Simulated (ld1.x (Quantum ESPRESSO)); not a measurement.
# Pseudopotential generation for osmium: TM, PBEsol, part 2 of 2

Task: generate the file, and judge it by its errors in other configurations, its logarithmic derivatives, its ghosts and its cutoff.

ld1.x (Quantum ESPRESSO) 7.5; PBEsol, scalar-relativistic. Earlier steps stand in the parts before.

## 3. Testing the new file in other configurations

Os.test.in reads:

```
 &input
   title='Os', zed=76., rel=1, dft='PBESOL', iswitch=2,
   config='[Xe] 4f14 5d6 6s2 6p0'
 /
 &test
   file_pseudo='Os.UPF', nconf=8,
   configts(1)='5d6 6s2 6p0',
   configts(2)='5d6 6s1 6p0',
   configts(3)='5d6 6s0 6p0',
   configts(4)='5d5 6s0 6p0',
   configts(5)='5d6 6s0 6p1',
   configts(6)='5d7 6s1 6p0',
   configts(7)='5d5 6s2 6p0',
   configts(8)='5d7 6s0 6p0'
 /
```

Launch:

```bash
ld1.x < Os.test.in > Os.test.out
```

Os.test.out, the pseudopotential blocks, each with the warnings that came before it:

```text
     Warning: convergence not achieved
     ---------------------- Testing the pseudopotential ----------------------

     Os
     scalar relativistic calculation

     atomic number is 76.00   valence charge is  8.00
     dft =PBESOL   lsd =0 sic =0 latt =0  beta=0.20 tr2=1.0E-14
     mesh =1275 r(mesh) =  98.91557 xmin = -7.00 dx = 0.01250

     n l     nl             e AE (Ry)        e PS (Ry)    De AE-PS (Ry)
     3 2     5D   1( 6.00)       -0.46198       -0.46198        0.00000
     1 0     6S   1( 2.00)       -0.45476       -0.45476        0.00000
     2 1     6P   1( 0.00)       -0.09062       -0.09062       -0.00000

     eps = 4.8E-12  iter =201

     Etot =  -34497.821361 Ry,  -17248.910680 Ha, -469366.770844 eV
     Etotps =   -29.812964 Ry,     -14.906482 Ha,    -405.626034 eV

     Ekin =      24.055373 Ry,      12.027687 Ha,     327.290025 eV
     Encl =     -74.297302 Ry,     -37.148651 Ha,   -1010.866293 eV
     Ehrt =      27.820854 Ry,      13.910427 Ha,     378.521999 eV
     Ecxc =      -5.573352 Ry,      -2.786676 Ha,     -75.829321 eV
     Epseu=      -1.818536 Ry,      -0.909268 Ha,     -24.742444 eV

     ---------------------- End of pseudopotential test ----------------------

     Warning: convergence not achieved
     ---------------------- Testing the pseudopotential ----------------------

     Os
     scalar relativistic calculation

     atomic number is 76.00   valence charge is  8.00
     dft =PBESOL   lsd =0 sic =0 latt =0  beta=0.20 tr2=1.0E-14
     mesh =1275 r(mesh) =  98.91557 xmin = -7.00 dx = 0.01250

     n l     nl             e AE (Ry)        e PS (Ry)    De AE-PS (Ry)
     3 2     5D   1( 6.00)       -1.04243       -1.04147       -0.00096
     1 0     6S   1( 1.00)       -0.96931       -0.96972        0.00042
     2 1     6P   1( 0.00)       -0.51879       -0.52409        0.00531  !

     eps = 6.7E-10  iter =201

     Etot =  -34497.114030 Ry,  -17248.557015 Ha, -469357.147125 eV
     Etotps =   -29.105125 Ry,     -14.552563 Ha,    -395.995400 eV
     dEtot_ae =       0.707330 Ry
     dEtot_ps =       0.707839 Ry,   Delta E=      -0.000508 Ry

     Ekin =      24.679229 Ry,      12.339615 Ha,     335.778021 eV
     Encl =     -69.735333 Ry,     -34.867667 Ha,    -948.797541 eV
     Ehrt =      23.440687 Ry,      11.720343 Ha,     318.926793 eV
     Ecxc =      -5.145176 Ry,      -2.572588 Ha,     -70.003685 eV
     Epseu=      -2.344532 Ry,      -1.172266 Ha,     -31.898988 eV

     ---------------------- End of pseudopotential test ----------------------

     Warning: n=2, l=1 expected 0 nodes, found 1
     ---------------------- Testing the pseudopotential ----------------------

     Os
     scalar relativistic calculation

     atomic number is 76.00   valence charge is  8.00
     dft =PBESOL   lsd =0 sic =0 latt =0  beta=0.20 tr2=1.0E-14
     mesh =1275 r(mesh) =  98.91557 xmin = -7.00 dx = 0.01250

     n l     nl             e AE (Ry)        e PS (Ry)    De AE-PS (Ry)
     3 2     5D   1( 6.00)       -1.68717       -1.68401       -0.00316
     1 0     6S   1( 0.00)       -1.52758       -1.52627       -0.00131
     2 1     6P   1( 0.00)       -1.00186       -1.09687        0.09501  !

     eps = 4.7E-16  iter =  7

     Etot =  -34495.868979 Ry,  -17247.934490 Ha, -469340.207344 eV
     Etotps =   -27.859733 Ry,     -13.929867 Ha,    -379.050980 eV
     dEtot_ae =       1.952381 Ry
     dEtot_ps =       1.953230 Ry,   Delta E=      -0.000849 Ry

     Ekin =      25.339223 Ry,      12.669611 Ha,     344.757685 eV
     Encl =     -64.587457 Ry,     -32.293729 Ha,    -878.757121 eV
     Ehrt =      19.165751 Ry,       9.582875 Ha,     260.763320 eV
     Ecxc =      -4.691884 Ry,      -2.345942 Ha,     -63.836331 eV
     Epseu=      -3.085365 Ry,      -1.542683 Ha,     -41.978533 eV

     ---------------------- End of pseudopotential test ----------------------

     ---------------------- Testing the pseudopotential ----------------------

     Os
     scalar relativistic calculation

     atomic number is 76.00   valence charge is  8.00
     dft =PBESOL   lsd =0 sic =0 latt =0  beta=0.20 tr2=1.0E-14
     mesh =1275 r(mesh) =  98.91557 xmin = -7.00 dx = 0.01250

     n l     nl             e AE (Ry)        e PS (Ry)    De AE-PS (Ry)
     3 2     5D   1( 5.00)       -2.57362       -2.57466        0.00104
     1 0     6S   1( 0.00)       -2.23323       -2.22759       -0.00564  !
     2 1     6P   1( 0.00)       -1.61084       -1.61084        0.00000

     eps = 3.5E-17  iter =  7

     Etot =  -34493.746456 Ry,  -17246.873228 Ha, -469311.328938 eV
     Etotps =   -25.738183 Ry,     -12.869092 Ha,    -350.185824 eV
     dEtot_ae =       4.074905 Ry
     dEtot_ps =       4.074780 Ry,   Delta E=       0.000125 Ry

     Ekin =      22.974345 Ry,      11.487173 Ha,     312.581888 eV
     Encl =     -55.986140 Ry,     -27.993070 Ha,    -761.730245 eV
     Ehrt =      14.033700 Ry,       7.016850 Ha,     190.938210 eV
     Ecxc =      -3.908170 Ry,      -1.954085 Ha,     -53.173367 eV
     Epseu=      -2.851917 Ry,      -1.425959 Ha,     -38.802310 eV

     ---------------------- End of pseudopotential test ----------------------

     ---------------------- Testing the pseudopotential ----------------------

     Os
     scalar relativistic calculation

     atomic number is 76.00   valence charge is  8.00
     dft =PBESOL   lsd =0 sic =0 latt =0  beta=0.20 tr2=1.0E-14
     mesh =1275 r(mesh) =  98.91557 xmin = -7.00 dx = 0.01250

     n l     nl             e AE (Ry)        e PS (Ry)    De AE-PS (Ry)
     3 2     5D   1( 6.00)       -1.14708       -1.10399       -0.04309  !
     1 0     6S   1( 0.00)       -1.04423       -1.02239       -0.02184  !
     2 1     6P   1( 1.00)       -0.58084       -0.57307       -0.00777  !

     eps = 4.4E-15  iter = 15

     Etot =  -34496.657122 Ry,  -17248.328561 Ha, -469350.930565 eV
     Etotps =   -28.657502 Ry,     -14.328751 Ha,    -389.905174 eV
     dEtot_ae =       1.164239 Ry
     dEtot_ps =       1.155462 Ry,   Delta E=       0.008777 Ry

     Ekin =      25.132254 Ry,      12.566127 Ha,     341.941737 eV
     Encl =     -69.502081 Ry,     -34.751040 Ha,    -945.623982 eV
     Ehrt =      22.986104 Ry,      11.493052 Ha,     312.741881 eV
     Ecxc =      -5.054933 Ry,      -2.527467 Ha,     -68.775872 eV
     Epseu=      -2.218846 Ry,      -1.109423 Ha,     -30.188938 eV

     ---------------------- End of pseudopotential test ----------------------

     Warning: convergence not achieved
     ---------------------- Testing the pseudopotential ----------------------

     Os
     scalar relativistic calculation

     atomic number is 76.00   valence charge is  8.00
     dft =PBESOL   lsd =0 sic =0 latt =0  beta=0.20 tr2=1.0E-14
     mesh =1275 r(mesh) =  98.91557 xmin = -7.00 dx = 0.01250

     n l     nl             e AE (Ry)        e PS (Ry)    De AE-PS (Ry)
     3 2     5D   1( 7.00)       -0.34776       -0.34588       -0.00189
     1 0     6S   1( 1.00)       -0.40180       -0.40346        0.00166
     2 1     6P   1( 0.00)       -0.06900       -0.06900        0.00000

     eps = 3.0E-10  iter =201

     Etot =  -34497.797311 Ry,  -17248.898656 Ha, -469366.443638 eV
     Etotps =   -29.786662 Ry,     -14.893331 Ha,    -405.268179 eV
     dEtot_ae =       0.024049 Ry
     dEtot_ps =       0.026302 Ry,   Delta E=      -0.002253 Ry

     Ekin =      26.038943 Ry,      13.019472 Ha,     354.277872 eV
     Encl =     -76.181867 Ry,     -38.090934 Ha,   -1036.507107 eV
     Ehrt =      28.704203 Ry,      14.352102 Ha,     390.540584 eV
     Ecxc =      -5.750709 Ry,      -2.875355 Ha,     -78.242389 eV
     Epseu=      -2.597232 Ry,      -1.298616 Ha,     -35.337139 eV

     ---------------------- End of pseudopotential test ----------------------

     Warning: convergence not achieved
     ---------------------- Testing the pseudopotential ----------------------

     Os
     scalar relativistic calculation

     atomic number is 76.00   valence charge is  8.00
     dft =PBESOL   lsd =0 sic =0 latt =0  beta=0.20 tr2=1.0E-14
     mesh =1275 r(mesh) =  98.91557 xmin = -7.00 dx = 0.01250

     n l     nl             e AE (Ry)        e PS (Ry)    De AE-PS (Ry)
     3 2     5D   1( 5.00)       -1.19364       -1.19803        0.00438
     1 0     6S   1( 2.00)       -1.04623       -1.04555       -0.00068
     2 1     6P   1( 0.00)       -0.56570       -0.67301        0.10731  !

     eps = 8.9E-10  iter =201

     Etot =  -34497.004233 Ry,  -17248.502116 Ha, -469355.653255 eV
     Etotps =   -28.993925 Ry,     -14.496963 Ha,    -394.482447 eV
     dEtot_ae =       0.817128 Ry
     dEtot_ps =       0.819039 Ry,   Delta E=      -0.001911 Ry

     Ekin =      22.120455 Ry,      11.060227 Ha,     300.964122 eV
     Encl =     -67.262440 Ry,     -33.631220 Ha,    -915.152120 eV
     Ehrt =      22.399055 Ry,      11.199528 Ha,     304.754675 eV
     Ecxc =      -4.916749 Ry,      -2.458375 Ha,     -66.895785 eV
     Epseu=      -1.334246 Ry,      -0.667123 Ha,     -18.153340 eV

     ---------------------- End of pseudopotential test ----------------------

     ---------------------- Testing the pseudopotential ----------------------

     Os
     scalar relativistic calculation

     atomic number is 76.00   valence charge is  8.00
     dft =PBESOL   lsd =0 sic =0 latt =0  beta=0.20 tr2=1.0E-14
     mesh =1275 r(mesh) =  98.91557 xmin = -7.00 dx = 0.01250

     n l     nl             e AE (Ry)        e PS (Ry)    De AE-PS (Ry)
     3 2     5D   1( 7.00)       -0.90210       -0.89850       -0.00360
     1 0     6S   1( 0.00)       -0.89438       -0.89629        0.00191
     2 1     6P   1( 0.00)       -0.47209       -0.47513        0.00305

     eps = 1.3E-16  iter = 10

     Etot =  -34497.153992 Ry,  -17248.576996 Ha, -469357.690832 eV
     Etotps =   -29.141163 Ry,     -14.570581 Ha,    -396.485715 eV
     dEtot_ae =       0.667369 Ry
     dEtot_ps =       0.671801 Ry,   Delta E=      -0.004433 Ry

     Ekin =      26.908389 Ry,      13.454195 Ha,     366.107284 eV
     Encl =     -71.935306 Ry,     -35.967653 Ha,    -978.729696 eV
     Ehrt =      24.473939 Ry,      12.236969 Ha,     332.984903 eV
     Ecxc =      -5.376321 Ry,      -2.688160 Ha,     -73.148572 eV
     Epseu=      -3.211864 Ry,      -1.605932 Ha,     -43.699633 eV

     ---------------------- End of pseudopotential test ----------------------
```

Energies count from the reference configuration 5d6 6s2 6p0; the error is all-electron less pseudo. A star marks tests that logged a warning.

| valence configuration | charge | ΔE all-electron (eV) | error AE − PS (meV) |
| --- | --- | --- | --- |
| 5d6 6s1 6p0 * | +1 | 9.624 | -6.9 |
| 5d6 6s0 6p0 * | +2 | 26.563 | -12 |
| 5d5 6s0 6p0 | +3 | 55.442 | +1.7 |
| 5d6 6s0 6p1 | +1 | 15.840 | +119 |
| 5d7 6s1 6p0 * | 0 | 0.327 | -31 |
| 5d5 6s2 6p0 * | +1 | 11.118 | -26 |
| 5d7 6s0 6p0 | +1 | 9.080 | -60 |

## 4. Scattering by logarithmic derivatives

Taken from the files of the generation run. The phase is arctan(r·u′/u) with u = r·R, unwrapped, with energies in Ry. A pole is an energy at which the radial function vanishes at the test radius. The pseudo phase is shifted by a multiple of π to meet the all-electron one at the reference energy. Levels narrower than the energy grid can be missing from the poles. The last column is the largest difference on the grid between −1 and +1 Ry.

| channel | radius (bohr) | reference (Ry) | poles AE | poles PS | window around the reference with phases within 0.05 rad (Ry) | largest difference near zero (rad) |
| --- | --- | --- | --- | --- | --- | --- |
| s | 3.01 | -0.45 | 0.80 | 0.78 | below 2.4 | 0.004 |
| p | 3.01 | -0.09 | 2.11 | 0.17, 2.31 | below 0.1 | 3.087 |
| d | 3.01 | -0.46 | -0.22, 4.41 | -0.22, 4.43 | the whole range | 0.001 |

Phases (rad) along the scan:

```tsv
E (Ry)	p AE	p PS	d AE	d PS
-2.00	1.310	1.302	1.325	1.325
-1.52	1.262	1.253	1.275	1.275
-1.04	1.179	1.170	1.152	1.152
-0.56	1.006	0.996	-0.396	-0.396
-0.08	0.468	0.468	-1.658	-1.658
0.40	-0.771	-3.772	-1.816	-1.816
0.88	-1.277	-4.365	-1.970	-1.969
1.36	-1.448	-4.557	-2.297	-2.293
1.84	-1.536	-4.652	-3.320	-3.306
2.32	-1.595	-4.714	-4.201	-4.195
2.80	-1.644	-4.764	-4.469	-4.466
3.28	-1.695	-4.814	-4.584	-4.582
3.76	-1.758	-4.876	-4.651	-4.649
4.24	-1.859	-4.976	-4.698	-4.697
4.72	-2.081	-5.218	-4.736	-4.735
```

## 5. Cutoff and ghost test in a Bessel basis

This step uses the generator's waves and projectors in a separate script. Basis: spherical Bessel functions vanishing at 20 bohr, q² up to the cutoff; potential fixed at the reference.

All-electron valence levels (Ry): 6s -0.4548, 6p -0.0906, 5d -0.4620. The lowest levels of each channel (Ry) by cutoff; the last column sums, over occupied levels, occupation times the distance from the level at 400 Ry. A positive value at high cutoff is not a bound level.

```tsv
cutoff (Ry)	s #1	s #2	p #1	d #1	f #1	Σ f·Δε (mRy)
8	-1.0748	-0.4453	-0.0904	-0.0478	0.1133	2503.8
10	-1.7699	-0.4491	-0.0905	-0.1272	0.1133	2020.2
12	-2.3074	-0.4517	-0.0905	-0.2127	0.1133	1501.6
18	-2.9552	-0.4545	-0.0906	-0.3816	0.1133	482.5
21	-3.0358	-0.4546	-0.0906	-0.4192	0.1133	257.2
25	-3.0718	-0.4546	-0.0906	-0.4416	0.1133	122.3
30	-3.0898	-0.4547	-0.0906	-0.4568	0.1133	30.9
35	-3.0943	-0.4547	-0.0906	-0.4611	0.1133	5.2
40	-3.0957	-0.4547	-0.0906	-0.4619	0.1133	0.7
45	-3.0961	-0.4547	-0.0906	-0.4619	0.1133	0.5
50	-3.0964	-0.4547	-0.0906	-0.4619	0.1133	0.4
400	-3.0965	-0.4548	-0.0906	-0.4620	0.1133	0.0
```

The sum stays within 10 mRy from 35 Ry and within 1 mRy from 40 Ry. The sum leaves out empty levels, which can need more. Ghost test: ghost state, bound below the all-electron valence or empty levels of the same l: s at -42.1 eV.

## 6. Results

The summary covers parts 1 to 2.

| quantity | value |
| --- | --- |
| cutoffs for 10 and 1 mRy, occupied levels | 35 Ry and 40 Ry |
| bound ghosts | s at -42.13 eV |
| largest test error (AE − PS) | +119 meV, for 5d6 6s0 6p1 |
| largest phase difference near zero energy, channels read | 3.087 rad |

In words: A bound ghost (s) makes it unfit for use: electrons can fall into a state that the atom doesn't have. The worst unpolarised test, 5d6 6s0 6p1, is off by 119 meV on 15.8 eV; by total energies transferability rates as poor. By its cutoff, 35 Ry for the looser tolerance, it is soft on the atom at that tolerance. The slowest occupied level is 5d: taken alone it needs 35 Ry to come within 1 mRy, against 18 Ry for 6s. Of the channels read, p scatters worst near zero energy, by up to 3.09 rad. A step near π is an extra or missing state, not a misfit of shape. The pseudo curves have a pole with no partner nearby in the atom's: p at 0.17 Ry. At positive energy that is a spurious or a displaced resonance.

Time and hardware: the calculation behind this needed 2.5 s of wall time on one thread of Arm Neoverse V2. The machine was shared, so the time is rough.
